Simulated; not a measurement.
# Ti: single point

The task, for Ti: 2 runs in a chain (single point).

Computed with an electronic-structure code (DFT r2SCAN, scalar-relativistic, plane waves, PAW, unless a step's input says otherwise).

## 1. The system as given

It takes space group P6_3/mmc (No. 194, hexagonal). Conventional cell: a = 2.951 Å, b = 2.951 Å, c = 4.684 Å, α = 90.00°, β = 90.00°, γ = 120.00°. Around Ti (site symmetry -6m2) lie 12 Ti at 2.90 to 2.95 Å.

As a file:

```
CELL_PARAMETERS angstrom
2.95100 0.00000 0.00000
-1.47550 2.55564 0.00000
0.00000 0.00000 4.68400
ATOMIC_POSITIONS crystal
Ti 0.00000 0.00000 0.00000
Ti 0.33333 0.66667 0.50000
```

## 2. Single point: Ti, no spin

The input, input.yaml:

```yaml
crystal:
  lattice:
    - [2.951, 0.0, 0.0]
    - [-1.4755, 2.5556409666, 0.0]
    - [0.0, 0.0, 4.684]
  atoms:
    - { symbol: Ti, position: [0.0, 0.0, 0.0] }
    - { symbol: Ti, position: [0.3333333333, 0.6666666667, 0.5] }
scf:
  occupations: { method: gaussian, width: 0.1 }
output:
  forces: true
  stress: true
  eigenvalues: true
  efg: {}
  bader: true
  write_density: true
  write_potential: true
  elf: true
  volumetric_format: npy
kpoints:
  mp_grid: { grid: [18, 18, 10] }
hamiltonian:
  xc: r2scan
```

The run is started by

```bash
$ dft run input.yaml --threads 8 --pin off --max-ram 20480MiB --backend cpu --events-out ev --progress --plain --runs-dir out
```

The log of the run (excerpt; [...] marks lines left out):

```text
Warning: RAYON_NUM_THREADS=8 ignored (pool sized by the plan → 8); use --threads N
[...]
Pseudopotentials: kind: paw
Pseudopotential: Ti, paw, valence charge 12, recommended cutoff 500 eV (meta_gga), Ti.paw
Functional definition: r2SCAN
[...]
Crystal: 2 atoms, lattice volume = 35.325 Å³
Basis set: ecut = 500 eV, 929 PW (Γ), exchange–correlation on 96×96×144 points (64 copies of the dense FFT grid, shifted against one another)
Bands: 16, of which v1, the nominal top of the filled ones, is band 12 counted from 1 (11 counted from 0)
Symmetry: 24 space group operations
Space group: P63/mmc (ITA 194), of the structure as read, at distance tolerance 3.3e-5 Å
k-points: 222 of 3240
[...]
SCF iter   1: F=—  HF=-5008.700113 eV  |F-HF|=—  |Δ(HF+E_count)|=         —  Δρ=1.69e-2  dr2=9.03e-2  dr2_τ=1.48e-2  ethr=1.77e-3  ⟨swp⟩=3.4  Hψ=14731  notcnv=0
[...]
SCF iter   6: F=-5008.738543 eV  HF=-5008.738543 eV  |F-HF|=4.69e-10  |Δ(HF+E_count)|=   2.17e-8  Δρ=4.43e-6  dr2=3.81e-9  dr2_τ=3.06e-10  ethr=4.17e-10  ⟨swp⟩=7.2  Hψ=21096  notcnv=0
[...]
SCF converged after 6 iterations
Free energy (F): -5008.738543 eV
[...]
E sigma→0 (E₀):  -5008.734290 eV
Entropy (-TS):   -0.008508 eV (-4.254 meV/atom)
Fermi energy:    13.156198 eV
[...]
--- Forces (eV/Å), atoms counted from 1 ---
  atom   1  Ti    -0.00000000    -0.00000000     0.00000000
  atom   2  Ti    -0.00000000     0.00000000     0.00000000
[...]
--- Stress (GPa, compression-positive) ---
       -2.141419       0.000000       0.000000
       -0.000000      -2.141419       0.000000
        0.000000       0.000000      -2.669016
  P = ⅓ Tr σ = -2.3173 GPa (-23.173 kbar)
--- PAW observables at the nuclei: V_zz in 10²¹ V/m², potentials from the cell's mean, atoms counted from 1 ---
  atom   1  Ti V_zz =    +1.798840   η = 0.0000   by run symmetry: allowed
            electrostatic potential = -2530.133095 V   contact ρ = none
  atom   2  Ti V_zz =    +1.798840   η = 0.0000   by run symmetry: allowed
            electrostatic potential = -2530.133095 V   contact ρ = none
--- Band table (eV; the first three rows and the last of 222) ---
  k-point 0: bands = ["-46.1419", "-46.0095", "-21.6669", "-21.0369", "-21.0369", "-20.9736", "-20.9406", "-20.9406", "6.5439", "10.3286", "13.6492", "14.0043", "14.0043", "14.0885", "14.5162", "14.5162"]
[...]
--- Bader charges: 2 sites ---
  site symbol  charge [e]  shift [e] shared [e]
     0     Ti      0.0256     0.0000     0.0000
     1     Ti      0.0256     0.0000     0.0000
  maxima off the nuclei: 2, with 0.0511 electrons
  on the straight line to a nucleus their density falls by 1.0e-5 of itself; PAW files or a low cutoff
  can make one that falls by little (a run on other files and one at a higher cutoff tell): if they did, read the shared
  charge, to which what the maxima have on the atom's side is counted
  estimated error of the sums over rays = 7.1e-4 e
```

Run time: 4.6 s. Hardware: 8 threads of Arm Neoverse V2, shared host; peak memory 0.56 GiB.

Site by site:

| atom | Bader charge (e) | Bader volume (Å³) |
| --- | --- | --- |
| Ti1 | +0.03 | 17.5 |
| Ti2 | +0.03 | 17.5 |

Density in a lattice plane of the grid's cell (edges 2.95 and 4.68 Å, at 0.667 of the third edge), which holds Ti.

Ten even steps from ' ' (0.18 e/Å³) to '@' (10.02 e/Å³):
```
                                
                                
                                
                                
                                
                                
        ..::....                
    ..::==++++==::              
    ::++##%%%%##==..            
    --**@@@@@@%%++::            
    ::++##%%%%##==..            
    ..::==++++==::              
        ..::....                
                                
                                
                                
                                
                                
                                
                                
```
Columns run along the first of these edges and rows up along the second, over one cell in 16 and 20 even steps from the bottom left corner. Atoms in the plane (fractional): Ti at (0.33, 0.50).

ELF in the same plane.

Values, 12 rows by 8 columns:
```
0.11 0.30 0.68 0.73 0.45 0.14 0.14 0.17
0.18 0.41 0.62 0.65 0.50 0.24 0.12 0.11
0.35 0.25 0.21 0.21 0.23 0.31 0.40 0.41
0.18 0.13 0.40 0.46 0.21 0.13 0.39 0.48
0.11 0.51 0.58 0.53 0.59 0.20 0.22 0.32
0.15 0.64 0.19 0.06 0.58 0.34 0.16 0.24
0.11 0.51 0.58 0.53 0.59 0.20 0.22 0.32
0.18 0.13 0.40 0.46 0.21 0.13 0.39 0.48
0.35 0.25 0.21 0.21 0.23 0.31 0.40 0.41
0.18 0.41 0.62 0.65 0.50 0.24 0.12 0.11
0.11 0.30 0.68 0.73 0.45 0.14 0.14 0.17
0.16 0.26 0.67 0.73 0.40 0.15 0.26 0.32
```
Columns run along the first of these edges and rows up along the second, over one cell in 8 and 12 even steps from the bottom left corner. Atoms in the plane (fractional): Ti at (0.33, 0.50).

Both are smooth fields of the valence electrons: close to the nuclei they are not physical.

Outside the cores ELF peaks at 0.79 between the atoms, 2.1 Å from Ti.

## 3. Single point

It takes the final geometry of step 2: a supercell is built.

The input, input.yaml:

```yaml
crystal:
  lattice:
    - [5.902, 0.0, 0.0]
    - [-2.951, 5.1112819332, 0.0]
    - [0.0, 0.0, 9.368]
  atoms:
    - { symbol: Ti, position: [0.0, 0.5, 0.0] }
    - { symbol: Ti, position: [0.0, 0.5, 0.5] }
    - { symbol: Ti, position: [0.0, 0.0, 0.0] }
    - { symbol: Ti, position: [0.0, 0.0, 0.5] }
    - { symbol: Ti, position: [0.5, 0.5, 0.0] }
    - { symbol: Ti, position: [0.5, 0.5, 0.5] }
    - { symbol: Ti, position: [0.5, 0.0, 0.0] }
    - { symbol: Ti, position: [0.5, 0.0, 0.5] }
    - { symbol: Ti, position: [0.1666666667, 0.3333333333, 0.25] }
    - { symbol: Ti, position: [0.1666666667, 0.3333333333, 0.75] }
    - { symbol: Ti, position: [0.1666666667, 0.8333333333, 0.25] }
    - { symbol: Ti, position: [0.1666666667, 0.8333333333, 0.75] }
    - { symbol: Ti, position: [0.6666666667, 0.3333333333, 0.25] }
    - { symbol: Ti, position: [0.6666666667, 0.3333333333, 0.75] }
    - { symbol: Ti, position: [0.6666666667, 0.8333333333, 0.25] }
    - { symbol: Ti, position: [0.6666666667, 0.8333333333, 0.75] }
scf:
  occupations: { method: gaussian, width: 0.1 }
output:
  forces: true
  stress: true
  core_levels: { shells: { Ti: "2p" }, counted_from: fermi_level }
kpoints:
  mp_grid: { grid: [9, 9, 6] }
hamiltonian:
  xc: r2scan
```

The run is started by

```bash
$ dft run input.yaml --threads 8 --pin off --max-ram 20480MiB --backend cpu --events-out ev --progress --plain --runs-dir out
```

The log of the run (excerpt; [...] marks lines left out):

```text
Warning: RAYON_NUM_THREADS=8 ignored (pool sized by the plan → 8); use --threads N
[...]
[... 3 set-up lines as earlier in the session ...]
[...]
Crystal: 16 atoms, lattice volume = 282.602 Å³
Basis set: ecut = 500 eV, 7223 PW (Γ), exchange–correlation on 180×180×288 points (64 copies of the dense FFT grid, shifted against one another)
Bands: 116, of which v1, the nominal top of the filled ones, is band 96 counted from 1 (95 counted from 0)
Symmetry: 192 space group operations
Space group: P63/mmc (ITA 194), of the structure as read, at distance tolerance 6.6e-5 Å
k-points: 48 of 486
[...]
SCF iter   1: F=—  HF=-40069.605213 eV  |F-HF|=—  |Δ(HF+E_count)|=         —  Δρ=1.67e-2  dr2=7.07e-1  dr2_τ=1.19e-1  ethr=1.77e-3  ⟨swp⟩=6.3  Hψ=22571  notcnv=0
[...]
  atom   8  Ti    -0.00000000    -0.00000000     0.00000000
[...]
--- Stress (GPa, compression-positive) ---
       -2.131666      -0.000000       0.000000
       -0.000000      -2.131666       0.000000
       -0.000000       0.000000      -2.701123
  P = ⅓ Tr σ = -2.3215 GPa (-23.215 kbar)
--- Band table (eV; the first three rows and the last of 48) ---
[...]
--- Core levels from the Fermi level (as output.core_levels.counted_from types it; a hole's nearest image at 5.9 Å) ---
  the holes have no spin: the levels are from a Fermi level or over no gap that is told, and spin could raise a moment that the run has not. Unless the cell is a magnet or has open f shells, set output.core_levels.add_spin: always
  atom         alike  shell      binding/eV   shift/eV difference/eV images/eV   SCF
  Ti 0            16     2p         458.508     +0.000       458.508         –    18
  the dataset of Ti with a 2p hole: scattering error 0.003 eV; free atom: scalar-relativistic, large and small components
  the two lines of Ti's 2p: 2p1/2 +3.743 eV and 2p3/2 -1.871 eV off its levels, 1 : 2 in strength
```

Wall time 92 s (8 threads of Arm Neoverse V2, shared host); peak memory 3.4 GiB.

## 4. Summary of results

| step | k mesh | volume (Å³/atom) | pressure (GPa) | energy above the lowest (meV/atom) | gap on the mesh (eV) | time |
| --- | --- | --- | --- | --- | --- | --- |
| 2 | 18×18×10 | 17.66 | -2.3 | 0.1 | 0.00 | 4.6 s |
| 3 | 9×9×6 | 17.66 | -2.3 | 0.0 | 0.00 | 92 s |

**Reading.** The values hold for the settings typed; their convergence was not tested in this session.
